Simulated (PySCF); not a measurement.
# 3-ethylthiophene: NMR shifts, electronic excitations and K edges in gas and solvents, part 2 of 2

PySCF 2.14.0. Atoms count from 0. The steps go on from the part before.

### 6 TDDFT and polarisability: CAM-B3LYP/def2-SVPD in chloroform

What the job is given:

```
{"job": {"kind": "uv", "xc": "CAM-B3LYP", "basis": "def2-SVPD", "solvent": "chloroform", "nstates": 6, "ntriplets": 0}, "charge": 0, "multiplicity": 1}
C     -1.797602    -0.359349     0.703056
C     -0.972179    -0.265461    -0.577230
C      0.430128     0.213772    -0.338614
C      1.452401    -0.574915     0.278606
C      2.636687     0.096038     0.420346
S      2.531203     1.697204    -0.190192
C      0.889008     1.472049    -0.642212
H     -1.320302    -1.027148     1.437186
H     -1.901375     0.628719     1.176569
H     -2.806766    -0.749061     0.499425
H     -0.936515    -1.254421    -1.065287
H     -1.468705     0.410240    -1.291504
H      1.308163    -1.608489     0.599266
H      3.570369    -0.268401     0.846919
H      0.335270     2.282679    -1.115308
```

With the program's defaults for keys left out, this is: TDDFT CAM-B3LYP/def2-SVPD, vertical, IEF-PCM chloroform (non-equilibrium linear response), core orbitals frozen in the response.

The log of the run:

```text
coarse grid: 13104 points
cycle   1  E = -631.1185881804  dE =  1.145e+00  |g| = 2.694e-01  |ddm| = 7.225e+00
cycle   2  E = -631.1312865060  dE = -1.270e-02  |g| = 2.068e-01  |ddm| = 1.103e+00
cycle   3  E = -631.1420047128  dE = -1.072e-02  |g| = 5.517e-02  |ddm| = 5.245e-01
cycle   4  E = -631.1427844390  dE = -7.797e-04  |g| = 2.100e-02  |ddm| = 1.374e-01
cycle   5  E = -631.1428943549  dE = -1.099e-04  |g| = 3.716e-03  |ddm| = 5.096e-02
cycle   6  E = -631.1428985287  dE = -4.174e-06  |g| = 8.076e-04  |ddm| = 9.970e-03
final grid: 121976 points
cycle   7  E = -631.2289562604  dE = -2.962e-05  |g| = 3.108e-03  |ddm| = 1.032e-01
cycle   8  E = -631.2289566270  dE = -3.666e-07  |g| = 2.940e-03  |ddm| = 1.535e-02
cycle   9  E = -631.2289589262  dE = -2.299e-06  |g| = 2.278e-04  |ddm| = 6.305e-03
cycle  10  E = -631.2289589358  dE = -9.552e-09  |g| = 1.663e-04  |ddm| = 9.923e-04
cycle  11  E = -631.2289589431  dE = -7.297e-09  |g| = 2.512e-05  |ddm| = 3.473e-04
cycle  12  E = -631.2289589433  dE = -1.993e-10  |g| = 9.697e-06  |ddm| = 7.969e-05
converged SCF energy = -631.2289589433

Static polarisability (au): isotropic 110.847, principal 80.905 113.115 138.522

Singlet excitations
state   eV       nm        f      main configurations
  1   5.6578    219.1   0.12582   H->L 0.87
  2   5.8629    211.5   0.14723   H-1->L 0.83
  3   6.2185    199.4   0.00507   H->L+1 0.58, H->L+2 0.12
  4   6.4128    193.3   0.00324   H-1->L+1 0.48, H-1->L+2 0.16, H->L+1 0.12
  5   6.5979    187.9   0.01242   H->L+2 0.65, H->L+1 0.15, H->L+5 0.09
  6   6.8848    180.1   0.00747   H-1->L+2 0.65, H-1->L+1 0.20
```

Run time: 39 s. Hardware: 1 thread of Intel Xeon Platinum 8259CL at 2.50GHz, shared host; peak memory 1.1 GiB.

This run: HOMO -7.96 eV, LUMO 0.73 eV; lowest singlet 5.66 eV.

### 7 Ultraviolet spectrum: CAM-B3LYP/def2-SVPD in cyclohexane

Settings changed since step 6:

```diff
@@ -1,2 +1,2 @@
-{"job": {"kind": "uv", "xc": "CAM-B3LYP", "basis": "def2-SVPD", "solvent": "chloroform", "nstates": 6, "ntriplets": 0}, "charge": 0, "multiplicity": 1}
+{"job": {"kind": "uv", "xc": "CAM-B3LYP", "basis": "def2-SVPD", "solvent": "cyclohexane", "nstates": 6, "ntriplets": 0}, "charge": 0, "multiplicity": 1}
 C     -1.797602    -0.359349     0.703056
```

With the program's defaults for keys left out, this is: TDDFT CAM-B3LYP/def2-SVPD, vertical, IEF-PCM cyclohexane (non-equilibrium linear response), core orbitals frozen in the response.

The log of the run:

```text
coarse grid: 13104 points
cycle   1  E = -631.1165623682  dE =  1.147e+00  |g| = 2.725e-01  |ddm| = 7.218e+00
cycle   2  E = -631.1286850119  dE = -1.212e-02  |g| = 2.161e-01  |ddm| = 1.145e+00
cycle   3  E = -631.1403278723  dE = -1.164e-02  |g| = 5.953e-02  |ddm| = 5.630e-01
cycle   4  E = -631.1412301327  dE = -9.023e-04  |g| = 2.276e-02  |ddm| = 1.486e-01
cycle   5  E = -631.1413611097  dE = -1.310e-04  |g| = 3.862e-03  |ddm| = 5.540e-02
cycle   6  E = -631.1413655157  dE = -4.406e-06  |g| = 8.834e-04  |ddm| = 1.037e-02
final grid: 121976 points
cycle   7  E = -631.2274343908  dE = -2.948e-05  |g| = 3.194e-03  |ddm| = 1.032e-01
cycle   8  E = -631.2274345994  dE = -2.086e-07  |g| = 3.113e-03  |ddm| = 1.552e-02
cycle   9  E = -631.2274371827  dE = -2.583e-06  |g| = 2.770e-04  |ddm| = 6.862e-03
cycle  10  E = -631.2274371969  dE = -1.417e-08  |g| = 1.882e-04  |ddm| = 1.099e-03
cycle  11  E = -631.2274372062  dE = -9.309e-09  |g| = 2.927e-05  |ddm| = 3.884e-04
cycle  12  E = -631.2274372064  dE = -2.532e-10  |g| = 1.019e-05  |ddm| = 8.958e-05
converged SCF energy = -631.2274372064

Static polarisability (au): isotropic 99.390, principal 72.153 100.411 125.607

Singlet excitations
state   eV       nm        f      main configurations
  1   5.6588    219.1   0.12575   H->L 0.86
  2   5.8568    211.7   0.14276   H-1->L 0.82, H->L 0.08
  3   6.1919    200.2   0.00526   H->L+1 0.56, H->L+2 0.11, H-1->L+1 0.09
  4   6.3829    194.2   0.00353   H-1->L+1 0.47, H-1->L+2 0.15, H->L+1 0.13
  5   6.6109    187.5   0.01557   H->L+2 0.67, H->L+1 0.15
  6   6.8868    180.0   0.00683   H-1->L+2 0.65, H-1->L+1 0.18
```

Run time: 41 s. Hardware: 1 thread of Intel Xeon Platinum 8259CL at 2.50GHz, shared host; peak memory 1 GiB.

In short: HOMO -7.95 eV, LUMO 0.75 eV; lowest singlet 5.66 eV.

### 8 Core excitations: BHandHLYP/def2-SVPD+aug-pcX-1+pcseg-1

Settings changed since step 7:

```diff
@@ -1,2 +1,2 @@
-{"job": {"kind": "uv", "xc": "CAM-B3LYP", "basis": "def2-SVPD", "solvent": "cyclohexane", "nstates": 6, "ntriplets": 0}, "charge": 0, "multiplicity": 1}
+{"job": {"kind": "xas", "xc": "BHandHLYP", "basis": {"default": "aug-pcX-1", "H": "pcseg-1", "S": "def2-SVPD"}}, "charge": 0, "multiplicity": 1}
 C     -1.797602    -0.359349     0.703056
```

Method: core-valence-separated TDA BHandHLYP/aug-pcX-1 H:pcseg-1 S:def2-SVPD, K edges, non-relativistic, gas phase.

The log of the run:

```text
coarse grid: 13104 points
cycle   1  E = -631.2327234914  dE =  1.226e+00  |g| = 3.053e-01  |ddm| = 5.619e+00
cycle   2  E = -631.2509090924  dE = -1.819e-02  |g| = 2.113e-01  |ddm| = 1.243e+00
cycle   3  E = -631.2607050573  dE = -9.796e-03  |g| = 8.977e-02  |ddm| = 4.169e-01
cycle   4  E = -631.2627952782  dE = -2.090e-03  |g| = 2.788e-02  |ddm| = 1.787e-01
cycle   5  E = -631.2629919185  dE = -1.966e-04  |g| = 3.652e-03  |ddm| = 4.662e-02
cycle   6  E = -631.2629959174  dE = -3.999e-06  |g| = 1.084e-03  |ddm| = 1.032e-02
final grid: 121976 points
cycle   7  E = -631.3293860878  dE = -7.180e-05  |g| = 3.375e-03  |ddm| = 7.405e-02
cycle   8  E = -631.3293861519  dE = -6.411e-08  |g| = 2.998e-03  |ddm| = 1.025e-02
cycle   9  E = -631.3293884854  dE = -2.334e-06  |g| = 4.629e-04  |ddm| = 5.021e-03
cycle  10  E = -631.3293885277  dE = -4.225e-08  |g| = 2.820e-04  |ddm| = 1.176e-03
cycle  11  E = -631.3293885483  dE = -2.064e-08  |g| = 3.459e-05  |ddm| = 4.480e-04
cycle  12  E = -631.3293885487  dE = -4.043e-10  |g| = 1.583e-05  |ddm| = 8.816e-05
converged SCF energy = -631.3293885487

C K edge
   eV          f      from atoms
  283.340   0.04155   C3
  283.453   0.04654   C4
  283.484   0.07224   C2
  283.536   0.06958   C6
  285.325   0.00778   C0
  285.633   0.01314   C1
  285.886   0.02123   C6 C3
  285.887   0.02445   C3 C6
  286.005   0.00608   C2
  286.020   0.02209   C0
  286.031   0.03455   C4
  286.078   0.00980   C3
  286.088   0.02414   C0
  286.108   0.00976   C1
  286.281   0.02457   C1
  286.371   0.00891   C0
  286.472   0.02788   C6
  286.519   0.02194   C4
  286.625   0.00483   C0
  286.687   0.00080   C2
  286.800   0.00297   C3
  286.927   0.00225   C1
  287.112   0.00557   C2
  287.166   0.00374   C3
  287.172   0.01144   C0
  287.244   0.00230   C3
  287.304   0.00126   C1
  287.310   0.00126   C2
```

It took 34 s on 1 thread of Intel Xeon Platinum 8259CL at 2.50GHz, shared host; peak memory 1.1 GiB.

### 9 Comparing the runs: NMR shifts

Shifts (ppm) of some atoms, chosen among heavy atoms and hydrogens apart, with basis size and wall time:

```csv
run,C2,C4,C3,C6,H13,H12,S5,functions,time
PBE0/pcSseg-1 in chloroform,151.6,134.8,134.2,128.9,7.29,7.21,205,166,28 s
PBE0/pcSseg-1 in cyclohexane,150.7,134.3,133.4,128.5,7.21,7.13,208,166,25 s
```

The continuum's effect on the ground state:

```csv
solvent,ε,polarisation energy (Eh),μ (D)
cyclohexane,2.02,-0.0019,1.02
chloroform,4.71,-0.0037,1.12
```

### 10 Run by run: electronic excitations

Excitations and ground-state properties, with basis size and wall time:

```csv
run,lowest singlet (eV),brightest (eV),f,gap (eV),α (Å³),μ (D),functions,time
CAM-B3LYP/def2-SVPD,5.72,5.92,0.091,8.70,12.96,0.92,211,47 s
CAM-B3LYP/def2-SVPD in chloroform,5.66,5.86,0.147,8.69,16.43,1.20,211,39 s
CAM-B3LYP/def2-SVPD in cyclohexane,5.66,5.86,0.143,8.69,14.73,1.07,211,41 s
```

The continuum's effect on the ground state:

```csv
solvent,ε,polarisation energy (Eh),μ (D)
cyclohexane,2.02,-0.0018,1.07
chloroform,4.71,-0.0035,1.20
```

### 11 Outcome

This closing draws on all 2 parts.

```
                                                                          quantity                                                  value
                                                                       point group                                                     C1
                                              rotational constants (main isotopes)                                   5.57, 1.40, 1.22 GHz
                                13C shifts against TMS (PBE0/pcSseg-1, chloroform)             151.6, 134.8, 134.2, 128.9, 27.5, 20.1 ppm
1H shifts against TMS (PBE0/pcSseg-1, chloroform, means over atoms taken as alike)                       7.29, 7.21, 6.97, 2.64, 1.19 ppm
                                33S shifts against CS2 (PBE0/pcSseg-1, chloroform)                                                205 ppm
                                              lowest singlet (CAM-B3LYP/def2-SVPD)                            5.72 eV (217 nm), f = 0.089
                                          brightest single state of those computed                            state 2, 5.92 eV, f = 0.091
                                                                          C K edge  first line 283.34 eV, strongest 283.48 eV (f = 0.072)
                                                          range of the shift of S5                                         205 to 208 ppm
                                                       range of the lowest singlet                                        5.66 to 5.72 eV
```

What this shows: Over 6 steps the energy fell by 0.199 eV; of the close pairs, C3–C4 changed most, 1.318 to 1.369 Å. No frequency check was run at this level, so the end point may be a saddle. At PBE0/pcSseg-1: The largest span, 235 ppm, is at S5, where the paramagnetic term is -766 ppm. NICS(1)zz of -27 ppm above the planar ring from C2 marks a diatropic (aromatic) ring current. The first singlet state (HOMO→LUMO 0.81, HOMO−1→LUMO 0.09) lies at 5.72 eV and is bright; of the 6 states computed, the strongest absorption comes from state 2 at 5.92 eV. At the C edge the strongest single line lifts a 1s electron of C2 into several orbitals, led by LUMO+1 (weight 0.28), 0.1 eV above the first line. Absolute edge energies from this method are off by several eV; spacings are better. In ppm, S5 moves most: its shift spreads over 3 ppm, from 205 (PBE0/pcSseg-1 in chloroform) to 208 (PBE0/pcSseg-1 in cyclohexane). The continuum holds electrostatics alone: no hydrogen bonds to the solvent, and the gas-phase geometry is kept. The lowest singlet runs from 5.66 eV (CAM-B3LYP/def2-SVPD in chloroform) to 5.72 eV (CAM-B3LYP/def2-SVPD), while the orbital gap spans 8.69 to 8.70 eV. The lowest state need not be the same one in every run.
